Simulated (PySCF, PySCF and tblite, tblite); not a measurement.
# C8H13F: conformers and averaged spectra, part 2 of 4

PySCF and tblite. Atoms count from 0. Earlier steps stand in the parts before.

## Step 5: GFN2-xTB relaxation, conformer 7

The job: settings as JSON, then the geometry in Å.

```
{"job": {"xc": "GFN2-xTB", "basis": "xTB", "kind": "relax"}, "charge": 0, "multiplicity": 1}
F     -2.665100    -1.750500    -0.722500
C     -2.435900    -0.515700    -0.197100
C     -0.935300    -0.194600    -0.335100
C     -0.696100     1.274400     0.087000
C      0.691400     1.597100     0.652400
C      1.842300     1.122300    -0.178800
C      2.115500    -0.146600    -0.506000
C      1.320700    -1.376300    -0.183000
C     -0.077000    -1.213600     0.425300
H     -2.742900    -0.544600     0.867300
H     -3.058400     0.199900    -0.724300
H     -0.714100    -0.287000    -1.406000
H     -0.912700     1.920300    -0.752400
H     -1.418100     1.552100     0.864800
H      0.762800     2.698500     0.742900
H      0.796800     1.216600     1.679500
H      2.553200     1.893800    -0.489900
H      3.020300    -0.343900    -1.077200
H      1.199800    -1.933700    -1.121600
H      1.916300    -2.020000     0.479600
H     -0.565100    -2.190900     0.408200
H     -0.008800    -0.938100     1.485900
```

The program printed:

```text
step      E/eV     max force
  0    -774.80384    0.971
  1    -774.83263    0.775
  2    -774.84223    0.264
  3    -774.84881    0.247
  4    -774.85739    0.155
  5    -774.85916    0.106
  6    -774.86164    0.116
  7    -774.86285    0.083
  8    -774.86405    0.084
  9    -774.86513    0.083
 10    -774.86646    0.113
 11    -774.86776    0.110
 12    -774.86887    0.074
 13    -774.86964    0.057
 14    -774.87021    0.055
 15    -774.87068    0.055
 16    -774.87108    0.045
 17    -774.87138    0.041
 18    -774.87162    0.045
 19    -774.87185    0.055
 20    -774.87211    0.055
 21    -774.87242    0.048
 22    -774.87275    0.042
 23    -774.87309    0.043
 24    -774.87346    0.042
 25    -774.87383    0.052
 26    -774.87417    0.049
 27    -774.87441    0.031
 28    -774.87441    0.031
 29    -774.87450    0.028
 30    -774.87470    0.052
 31    -774.87476    0.034
 32    -774.87486    0.048
 33    -774.87502    0.056
 34    -774.87511    0.038
 35    -774.87519    0.023
 36    -774.87527    0.032
 37    -774.87536    0.037
 38    -774.87544    0.032
 39    -774.87553    0.024
 40    -774.87562    0.030
 41    -774.87576    0.041
 42    -774.87593    0.051
 43    -774.87611    0.040
 44    -774.87631    0.032
 45    -774.87652    0.042
 46    -774.87678    0.048
 47    -774.87707    0.047
 48    -774.87736    0.048
 49    -774.87770    0.054
 50    -774.87812    0.059
 51    -774.87861    0.075
 52    -774.87910    0.060
 53    -774.87952    0.044
 54    -774.87991    0.042
 55    -774.88035    0.062
 56    -774.88083    0.060
 57    -774.88120    0.037
 58    -774.88143    0.029
 59    -774.88160    0.029
 60    -774.88177    0.036
 61    -774.88195    0.030
 62    -774.88209    0.030
 63    -774.88219    0.026
 64    -774.88226    0.020
 65    -774.88233    0.015
 66    -774.88238    0.012
 67    -774.88240    0.011
 68    -774.88242    0.008
 69    -774.88243    0.007
 70    -774.88244    0.008
 71    -774.88245    0.007
 72    -774.88246    0.007
 73    -774.88247    0.010
 74    -774.88249    0.011
 75    -774.88251    0.008
 76    -774.88252    0.010
 77    -774.88253    0.009
 78    -774.88255    0.008
 79    -774.88257    0.011
 80    -774.88258    0.009
 81    -774.88259    0.008
 82    -774.88261    0.007
 83    -774.88262    0.011
 84    -774.88263    0.010
 85    -774.88264    0.008
 86    -774.88265    0.007
 87    -774.88266    0.009
 88    -774.88267    0.010
 89    -774.88268    0.007
 90    -774.88269    0.005
 91    -774.88269    0.004
```

Gain 0.079 eV; displacement 0.16 Å root mean square.

## Step 6: Shieldings, conformer 1: wB97X-D/6-31G*

The job: settings as JSON, then the geometry in Å.

```
{"job": {"xc": "wB97X-D", "basis": "6-31G*", "kind": "nmr", "pop": true}, "charge": 0, "multiplicity": 1}
F     -2.649692    -2.080926     0.192740
C     -2.343631    -0.762635     0.436112
C     -0.984829    -0.401622    -0.164784
C     -0.780825     1.111264    -0.061403
C      0.445610     1.617764    -0.830644
C      1.731112     1.369967    -0.099861
C      2.189853     0.165413     0.199364
C      1.482303    -1.109420    -0.147891
C      0.109537    -1.220804     0.524599
H     -2.347015    -0.635928     1.523862
H     -3.150729    -0.171241    -0.009079
H     -1.011416    -0.681876    -1.224373
H     -1.669042     1.604910    -0.464943
H     -0.690916     1.397133     0.988925
H      0.475625     1.125129    -1.806964
H      0.332531     2.689015    -1.003314
H      2.291222     2.245369     0.197856
H      3.121247     0.068565     0.739602
H      1.350391    -1.175354    -1.231942
H      2.095123    -1.956561     0.163040
H     -0.200591    -2.268160     0.509351
H      0.193721    -0.910616     1.568898
```

The program printed:

```text
coarse grid: 17840 points
cycle   1  E = -412.3529633219  dE =  1.501e+00  |g| = 5.649e-01  |ddm| = 4.065e+00
cycle   2  E = -412.3662401260  dE = -1.328e-02  |g| = 5.743e-01  |ddm| = 8.451e-01
cycle   3  E = -412.4191896158  dE = -5.295e-02  |g| = 4.732e-02  |ddm| = 4.238e-01
cycle   4  E = -412.4196135776  dE = -4.240e-04  |g| = 2.269e-02  |ddm| = 6.400e-02
cycle   5  E = -412.4197395295  dE = -1.260e-04  |g| = 4.001e-03  |ddm| = 2.686e-02
cycle   6  E = -412.4197438210  dE = -4.292e-06  |g| = 8.390e-04  |ddm| = 6.015e-03
final grid: 171104 points
cycle   7  E = -412.3574732090  dE = -1.693e-04  |g| = 8.972e-03  |ddm| = 4.133e-02
cycle   8  E = -412.3574758920  dE = -2.683e-06  |g| = 9.344e-03  |ddm| = 1.478e-02
cycle   9  E = -412.3574903593  dE = -1.447e-05  |g| = 5.896e-04  |ddm| = 6.733e-03
cycle  10  E = -412.3574904345  dE = -7.527e-08  |g| = 3.790e-04  |ddm| = 9.705e-04
cycle  11  E = -412.3574904684  dE = -3.383e-08  |g| = 5.192e-05  |ddm| = 3.834e-04
cycle  12  E = -412.3574904692  dE = -7.990e-10  |g| = 1.103e-05  |ddm| = 8.630e-05
converged SCF energy = -412.3574904692

GIAO shielding tensors (ppm)
atom      isotropic    diamagn.    paramagn.     s11        s22        s33       span
  0 F      430.564     470.053     -39.490    395.286    432.441    463.964     68.678
  1 C      111.130     243.719    -132.590     76.372     99.860    157.157     80.785
  2 C      150.218     241.023     -90.805    138.766    153.356    158.532     19.766
  3 C      168.450     245.342     -76.893    162.869    168.864    173.615     10.746
  4 C      168.161     246.338     -78.177    158.598    167.580    178.304     19.706
  5 C       68.712     252.107    -183.395    -37.793     77.513    166.416    204.208
  6 C       66.847     252.170    -185.323    -40.994     75.087    166.447    207.441
  7 C      168.600     246.607     -78.008    158.982    168.386    178.431     19.449
  8 C      166.263     244.779     -78.516    154.516    166.361    177.912     23.397
  9 H       28.220      29.497      -1.277     23.956     29.735     30.970      7.013
 10 H       27.967      29.227      -1.260     23.132     30.002     30.767      7.635
 11 H       30.455      31.797      -1.342     28.202     29.460     33.702      5.500
 12 H       31.159      31.531      -0.372     25.646     31.080     36.751     11.104
 13 H       31.605      31.882      -0.276     28.174     30.613     36.028      7.854
 14 H       30.144      31.314      -1.170     27.833     28.320     34.278      6.445
 15 H       30.308      30.028       0.280     25.132     28.867     36.926     11.794
 16 H       26.346      28.490      -2.144     24.018     27.088     27.931      3.913
 17 H       26.244      28.490      -2.246     23.942     26.922     27.867      3.925
 18 H       30.217      31.348      -1.131     27.859     28.349     34.442      6.584
 19 H       30.259      30.069       0.190     25.074     28.862     36.840     11.765
 20 H       30.238      31.024      -0.786     24.294     31.226     35.195     10.902
 21 H       31.502      31.974      -0.472     28.003     30.439     36.064      8.061
```

It took 30 s on 1 thread of Intel Xeon Platinum 8488C, shared host; peak memory 0.78 GiB.

This run: HOMO -8.58 eV, LUMO 2.67 eV; dipole 1.52 D.

## Step 7: Single-point energy, conformer 1: PBE0/def2-SVP

The job, as its differences from that of step 6:

```diff
@@ -1,2 +1,2 @@
-{"job": {"xc": "wB97X-D", "basis": "6-31G*", "kind": "nmr", "pop": true}, "charge": 0, "multiplicity": 1}
+{"job": {"xc": "PBE0", "basis": "def2-SVP", "kind": "sp"}, "charge": 0, "multiplicity": 1}
 F     -2.649692    -2.080926     0.192740
```

The program printed:

```text
coarse grid: 17840 points
cycle   1  E = -411.5931047042  dE =  1.021e+00  |g| = 5.555e-01  |ddm| = 4.759e+00
cycle   2  E = -411.5682539443  dE =  2.485e-02  |g| = 6.933e-01  |ddm| = 1.392e+00
cycle   3  E = -411.6608609502  dE = -9.261e-02  |g| = 5.917e-02  |ddm| = 8.048e-01
cycle   4  E = -411.6614375668  dE = -5.766e-04  |g| = 2.659e-02  |ddm| = 8.547e-02
cycle   5  E = -411.6615946363  dE = -1.571e-04  |g| = 7.444e-03  |ddm| = 3.732e-02
cycle   6  E = -411.6616064587  dE = -1.182e-05  |g| = 2.026e-03  |ddm| = 1.250e-02
cycle   7  E = -411.6616073622  dE = -9.035e-07  |g| = 5.726e-04  |ddm| = 2.491e-03
final grid: 171104 points
cycle   8  E = -411.7267369571  dE = -7.413e-05  |g| = 9.741e-03  |ddm| = 5.859e-02
cycle   9  E = -411.7267273638  dE =  9.593e-06  |g| = 1.193e-02  |ddm| = 2.466e-02
cycle  10  E = -411.7267614258  dE = -3.406e-05  |g| = 1.262e-03  |ddm| = 1.390e-02
cycle  11  E = -411.7267617287  dE = -3.029e-07  |g| = 3.152e-04  |ddm| = 1.909e-03
cycle  12  E = -411.7267617471  dE = -1.841e-08  |g| = 1.191e-04  |ddm| = 4.562e-04
cycle  13  E = -411.7267617502  dE = -3.108e-09  |g| = 4.798e-05  |ddm| = 1.630e-04
cycle  14  E = -411.7267617508  dE = -5.532e-10  |g| = 8.169e-06  |ddm| = 6.051e-05
converged SCF energy = -411.7267617508
```

It took 16 s on 1 thread of Intel Xeon Platinum 8488C, shared host; peak memory 0.69 GiB.

In short: HOMO -6.96 eV, LUMO 0.51 eV; dipole 1.50 D.

## Step 8: Shieldings, conformer 2: wB97X-D/6-31G*

The job: settings as JSON, then the geometry in Å.

```
{"job": {"xc": "wB97X-D", "basis": "6-31G*", "kind": "nmr", "pop": false}, "charge": 0, "multiplicity": 1}
F      2.872643    -0.425318    -0.783809
C      2.450061    -0.216781     0.507491
C      0.932158    -0.035788     0.565071
C      0.535872     1.210458    -0.232027
C     -0.933135     1.614419    -0.061186
C     -1.861369     0.774947    -0.885915
C     -2.010746    -0.529686    -0.723937
C     -1.270203    -1.330273     0.304204
C      0.246524    -1.317015     0.081579
H      2.974915     0.676104     0.863833
H      2.772819    -1.090897     1.083305
H      0.678641     0.124150     1.620368
H      1.163620     2.040352     0.104013
H      0.746271     1.041897    -1.289661
H     -1.200639     1.530229     0.996780
H     -1.043776     2.660936    -0.348939
H     -2.416878     1.286875    -1.659151
H     -2.687363    -1.076082    -1.365920
H     -1.483105    -0.935931     1.302725
H     -1.619082    -2.363510     0.274428
H      0.682559    -2.159679     0.625129
H      0.459803    -1.460019    -0.979231
```

The program printed:

```text
coarse grid: 17840 points
cycle   1  E = -412.3510071232  dE =  1.503e+00  |g| = 5.703e-01  |ddm| = 4.063e+00
cycle   2  E = -412.3631009359  dE = -1.209e-02  |g| = 5.866e-01  |ddm| = 8.577e-01
cycle   3  E = -412.4190319658  dE = -5.593e-02  |g| = 4.637e-02  |ddm| = 4.316e-01
cycle   4  E = -412.4194400359  dE = -4.081e-04  |g| = 2.226e-02  |ddm| = 6.331e-02
cycle   5  E = -412.4195604411  dE = -1.204e-04  |g| = 3.969e-03  |ddm| = 2.544e-02
cycle   6  E = -412.4195646680  dE = -4.227e-06  |g| = 8.034e-04  |ddm| = 6.172e-03
final grid: 171104 points
cycle   7  E = -412.3569148177  dE = -1.805e-04  |g| = 9.310e-03  |ddm| = 4.388e-02
cycle   8  E = -412.3569177685  dE = -2.951e-06  |g| = 9.705e-03  |ddm| = 1.492e-02
cycle   9  E = -412.3569335245  dE = -1.576e-05  |g| = 6.110e-04  |ddm| = 6.829e-03
cycle  10  E = -412.3569336102  dE = -8.567e-08  |g| = 3.851e-04  |ddm| = 1.006e-03
cycle  11  E = -412.3569336454  dE = -3.519e-08  |g| = 6.006e-05  |ddm| = 4.066e-04
cycle  12  E = -412.3569336465  dE = -1.084e-09  |g| = 1.206e-05  |ddm| = 9.756e-05
cycle  13  E = -412.3569336466  dE = -8.049e-11  |g| = 5.155e-06  |ddm| = 3.196e-05
converged SCF energy = -412.3569336466

GIAO shielding tensors (ppm)
atom      isotropic    diamagn.    paramagn.     s11        s22        s33       span
  0 F      439.598     473.627     -34.029    404.080    449.729    464.986     60.906
  1 C      108.837     240.155    -131.318     82.883    102.901    140.726     57.843
  2 C      150.199     241.990     -91.791    141.075    145.079    164.442     23.367
  3 C      166.140     244.476     -78.336    158.151    169.707    170.561     12.410
  4 C      168.123     246.708     -78.585    158.861    167.224    178.285     19.424
  5 C       68.082     252.152    -184.070    -38.675     76.386    166.535    205.210
  6 C       68.086     252.154    -184.068    -38.678     76.392    166.543    205.221
  7 C      168.132     246.712     -78.580    158.860    167.228    178.309     19.450
  8 C      166.151     244.478     -78.327    158.167    169.709    170.577     12.411
  9 H       27.900      28.658      -0.757     23.756     28.124     31.822      8.065
 10 H       27.899      28.656      -0.757     23.756     28.121     31.820      8.065
 11 H       31.072      31.957      -0.885     29.176     29.446     34.594      5.418
 12 H       30.848      31.562      -0.715     25.222     30.737     36.584     11.362
 13 H       30.745      31.495      -0.750     26.839     30.793     34.603      7.764
 14 H       30.255      31.463      -1.208     27.926     28.473     34.367      6.441
 15 H       30.273      30.098       0.175     25.118     28.806     36.894     11.776
 16 H       26.293      28.515      -2.223     23.958     27.035     27.885      3.927
 17 H       26.294      28.519      -2.225     23.959     27.036     27.886      3.927
 18 H       30.256      31.465      -1.210     27.927     28.472     34.368      6.441
 19 H       30.272      30.099       0.172     25.116     28.805     36.894     11.778
 20 H       30.849      31.566      -0.717     25.222     30.738     36.587     11.364
 21 H       30.746      31.497      -0.751     26.840     30.793     34.605      7.765
```

Wall time 29 s (1 thread of Intel Xeon Platinum 8488C, shared host); peak memory 0.81 GiB.

This run: HOMO -8.53 eV, LUMO 2.74 eV; dipole 1.53 D.

## Step 9: Single-point energy, conformer 2: PBE0/def2-SVP

The job, as its differences from that of step 8:

```diff
@@ -1,2 +1,2 @@
-{"job": {"xc": "wB97X-D", "basis": "6-31G*", "kind": "nmr", "pop": false}, "charge": 0, "multiplicity": 1}
+{"job": {"xc": "PBE0", "basis": "def2-SVP", "kind": "sp"}, "charge": 0, "multiplicity": 1}
 F      2.872643    -0.425318    -0.783809
```

The program printed:

```text
coarse grid: 17840 points
cycle   1  E = -411.5912821979  dE =  1.023e+00  |g| = 5.611e-01  |ddm| = 4.752e+00
cycle   2  E = -411.5613397429  dE =  2.994e-02  |g| = 7.150e-01  |ddm| = 1.334e+00
cycle   3  E = -411.6609753992  dE = -9.964e-02  |g| = 5.897e-02  |ddm| = 7.713e-01
cycle   4  E = -411.6615459585  dE = -5.706e-04  |g| = 2.595e-02  |ddm| = 8.100e-02
cycle   5  E = -411.6616941860  dE = -1.482e-04  |g| = 7.323e-03  |ddm| = 3.412e-02
cycle   6  E = -411.6617056985  dE = -1.151e-05  |g| = 1.482e-03  |ddm| = 1.191e-02
cycle   7  E = -411.6617061801  dE = -4.816e-07  |g| = 3.030e-04  |ddm| = 1.891e-03
final grid: 171104 points
cycle   8  E = -411.7263074625  dE = -8.397e-05  |g| = 1.006e-02  |ddm| = 7.116e-02
cycle   9  E = -411.7262980240  dE =  9.439e-06  |g| = 1.220e-02  |ddm| = 2.458e-02
cycle  10  E = -411.7263335889  dE = -3.556e-05  |g| = 1.158e-03  |ddm| = 1.353e-02
cycle  11  E = -411.7263338410  dE = -2.521e-07  |g| = 2.910e-04  |ddm| = 1.740e-03
cycle  12  E = -411.7263338562  dE = -1.519e-08  |g| = 8.461e-05  |ddm| = 4.131e-04
cycle  13  E = -411.7263338575  dE = -1.315e-09  |g| = 3.777e-05  |ddm| = 1.429e-04
cycle  14  E = -411.7263338579  dE = -3.495e-10  |g| = 7.565e-06  |ddm| = 4.299e-05
converged SCF energy = -411.7263338579
```

It took 16 s on 1 thread of Intel Xeon Platinum 8488C, shared host; peak memory 0.66 GiB.

Key values: HOMO -6.91 eV, LUMO 0.58 eV; dipole 1.62 D.

## Step 10: Shieldings, conformer 3: wB97X-D/6-31G*

The job: settings as JSON, then the geometry in Å.

```
{"job": {"xc": "wB97X-D", "basis": "6-31G*", "kind": "nmr", "pop": false}, "charge": 0, "multiplicity": 1}
F      2.945161    -1.556113     0.261726
C      2.232665    -0.655753    -0.495800
C      1.120393    -0.015410     0.332636
C      0.544358     1.174619    -0.436912
C     -0.727039     1.741837     0.195062
C     -1.967121     0.978297    -0.166718
C     -2.064237    -0.313546    -0.438601
C     -0.971564    -1.340237    -0.374544
C      0.061087    -1.055584     0.716996
H      1.835150    -1.213661    -1.349732
H      2.951245     0.092810    -0.846065
H      1.579780     0.351565     1.257883
H      1.303706     1.959448    -0.479117
H      0.322376     0.879844    -1.464360
H     -0.614446     1.780170     1.283081
H     -0.857625     2.772168    -0.145237
H     -2.864217     1.582051    -0.220068
H     -3.032871    -0.704900    -0.723055
H     -1.433451    -2.309401    -0.170332
H     -0.483038    -1.426397    -1.349913
H     -0.470108    -0.720848     1.609384
H      0.579386    -1.981574     0.976133
```

The program printed:

```text
coarse grid: 17840 points
cycle   1  E = -412.3539117599  dE =  1.509e+00  |g| = 5.665e-01  |ddm| = 4.072e+00
cycle   2  E = -412.3674260299  dE = -1.351e-02  |g| = 5.761e-01  |ddm| = 8.474e-01
cycle   3  E = -412.4206412096  dE = -5.322e-02  |g| = 4.716e-02  |ddm| = 4.203e-01
cycle   4  E = -412.4210524400  dE = -4.112e-04  |g| = 2.348e-02  |ddm| = 6.457e-02
cycle   5  E = -412.4211864810  dE = -1.340e-04  |g| = 3.966e-03  |ddm| = 2.762e-02
cycle   6  E = -412.4211906076  dE = -4.127e-06  |g| = 7.970e-04  |ddm| = 5.748e-03
final grid: 171104 points
cycle   7  E = -412.3560883654  dE = -1.827e-04  |g| = 9.003e-03  |ddm| = 4.536e-02
cycle   8  E = -412.3560920235  dE = -3.658e-06  |g| = 9.235e-03  |ddm| = 1.529e-02
cycle   9  E = -412.3561071023  dE = -1.508e-05  |g| = 6.627e-04  |ddm| = 7.004e-03
cycle  10  E = -412.3561071916  dE = -8.939e-08  |g| = 4.097e-04  |ddm| = 9.687e-04
cycle  11  E = -412.3561072291  dE = -3.748e-08  |g| = 6.473e-05  |ddm| = 4.128e-04
cycle  12  E = -412.3561072303  dE = -1.170e-09  |g| = 1.192e-05  |ddm| = 1.038e-04
cycle  13  E = -412.3561072304  dE = -6.162e-11  |g| = 5.782e-06  |ddm| = 3.350e-05
converged SCF energy = -412.3561072304

GIAO shielding tensors (ppm)
atom      isotropic    diamagn.    paramagn.     s11        s22        s33       span
  0 F      428.906     469.513     -40.607    394.167    429.234    463.319     69.152
  1 C      114.535     244.652    -130.117     78.472     99.340    165.793     87.321
  2 C      157.139     240.387     -83.248    145.729    153.999    171.689     25.960
  3 C      169.023     246.465     -77.442    154.733    171.220    181.116     26.383
  4 C      169.449     245.638     -76.189    162.670    166.523    179.153     16.483
  5 C       70.642     250.012    -179.370    -28.499     76.010    164.414    192.912
  6 C       69.857     250.411    -180.554    -29.096     74.939    163.729    192.825
  7 C      173.478     246.482     -73.004    166.593    168.697    185.144     18.551
  8 C      169.273     245.196     -75.924    161.552    166.705    179.561     18.009
  9 H       28.040      30.190      -2.151     24.141     29.812     30.166      6.024
 10 H       27.983      29.221      -1.238     22.913     30.179     30.856      7.944
 11 H       30.260      30.842      -0.581     27.305     28.076     35.401      8.097
 12 H       30.955      31.345      -0.390     24.992     30.477     37.395     12.403
 13 H       31.024      32.611      -1.587     28.641     30.279     34.152      5.511
 14 H       30.133      30.640      -0.507     27.050     28.526     34.821      7.771
 15 H       30.386      29.784       0.602     24.771     29.283     37.104     12.332
 16 H       26.618      27.582      -0.965     24.034     27.567     28.252      4.218
 17 H       26.579      27.753      -1.174     23.969     27.493     28.275      4.307
 18 H       30.552      30.176       0.376     24.799     29.401     37.455     12.656
 19 H       30.195      31.533      -1.338     26.656     29.534     34.394      7.738
 20 H       30.439      31.889      -1.450     27.586     28.750     34.982      7.396
 21 H       30.367      31.022      -0.656     24.894     30.175     36.031     11.137
```

Wall time 29 s (1 thread of Intel Xeon Platinum 8488C, shared host); peak memory 0.75 GiB.

Key values: HOMO -8.62 eV, LUMO 2.80 eV; dipole 1.55 D.

## Step 11: Single-point energy, conformer 3: PBE0/def2-SVP

The job, as its differences from that of step 10:

```diff
@@ -1,2 +1,2 @@
-{"job": {"xc": "wB97X-D", "basis": "6-31G*", "kind": "nmr", "pop": false}, "charge": 0, "multiplicity": 1}
+{"job": {"xc": "PBE0", "basis": "def2-SVP", "kind": "sp"}, "charge": 0, "multiplicity": 1}
 F      2.945161    -1.556113     0.261726
```

The program printed:

```text
coarse grid: 17840 points
cycle   1  E = -411.5928774795  dE =  1.027e+00  |g| = 5.567e-01  |ddm| = 4.784e+00
cycle   2  E = -411.5680113258  dE =  2.487e-02  |g| = 6.940e-01  |ddm| = 1.409e+00
cycle   3  E = -411.6609183858  dE = -9.291e-02  |g| = 5.633e-02  |ddm| = 8.125e-01
cycle   4  E = -411.6614255277  dE = -5.071e-04  |g| = 2.616e-02  |ddm| = 8.220e-02
cycle   5  E = -411.6615762226  dE = -1.507e-04  |g| = 7.350e-03  |ddm| = 3.703e-02
cycle   6  E = -411.6615878550  dE = -1.163e-05  |g| = 1.563e-03  |ddm| = 1.222e-02
cycle   7  E = -411.6615883842  dE = -5.291e-07  |g| = 3.132e-04  |ddm| = 2.066e-03
final grid: 171104 points
cycle   8  E = -411.7257390863  dE = -9.373e-05  |g| = 9.822e-03  |ddm| = 7.994e-02
cycle   9  E = -411.7257302637  dE =  8.823e-06  |g| = 1.182e-02  |ddm| = 2.491e-02
cycle  10  E = -411.7257644420  dE = -3.418e-05  |g| = 1.267e-03  |ddm| = 1.398e-02
cycle  11  E = -411.7257647432  dE = -3.012e-07  |g| = 3.020e-04  |ddm| = 2.133e-03
cycle  12  E = -411.7257647585  dE = -1.536e-08  |g| = 7.978e-05  |ddm| = 4.151e-04
cycle  13  E = -411.7257647597  dE = -1.199e-09  |g| = 2.564e-05  |ddm| = 1.365e-04
cycle  14  E = -411.7257647599  dE = -1.543e-10  |g| = 4.467e-06  |ddm| = 2.828e-05
converged SCF energy = -411.7257647599
```

Wall time 16 s (1 thread of Intel Xeon Platinum 8488C, shared host); peak memory 0.65 GiB.

This run: HOMO -6.97 eV, LUMO 0.64 eV; dipole 1.55 D.

(Part 2 of 4 ends here.)
